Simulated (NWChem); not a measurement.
System: C$_{3}$H$_{2}$F$_{4}$ cation, doublet; SMILES of the neutral closed-shell parent C(/C=C/F)(F)(F)F

```xyz
9

F     -0.1914    -2.8088    -0.0658
C      0.3040    -1.6320    -0.0439
C     -0.5666    -0.5156     0.0431
C     -0.0281     0.9056     0.0723
F     -0.5469     1.5512    -0.9758
F     -0.4366     1.4639     1.2152
F      1.3068     0.9211     0.0057
H      1.4108    -1.5670    -0.0962
H     -1.6627    -0.6633     0.0917
```
Atoms are numbered in this order, from 1.

Results from NWChem. Spin-unrestricted. Geometry: optimised at PBE-D3(BJ)/def2-SVP, spin-unrestricted. Not confirmed as a minimum by frequencies. This spin state was assumed; another may lie lower. No stability test was run on the SCF state. Level: PBE/def2-SVP with SMD (1 M gas to 1 M solution), gas-phase geometry. Reactions with the solvent are ignored.

```
solvent       dielectric constant  solvation free energy (kcal/mol)  cavity-dispersion-structure term (kcal/mol)
------------  -------------------  --------------------------------  -------------------------------------------
water                        78.4                             -67.0                                          5.2
1-octanol                    9.86                             -63.6                                          1.9
1,4-dioxane                  2.21                             -37.4                                          2.1
anisole                      4.22                               ___                                          1.6
acetonitrile                 35.7                             -69.4                                          1.6
```

Q: Some entries are withheld; supply them.

A: 
- anisole, solvation free energy (kcal/mol): -53.8
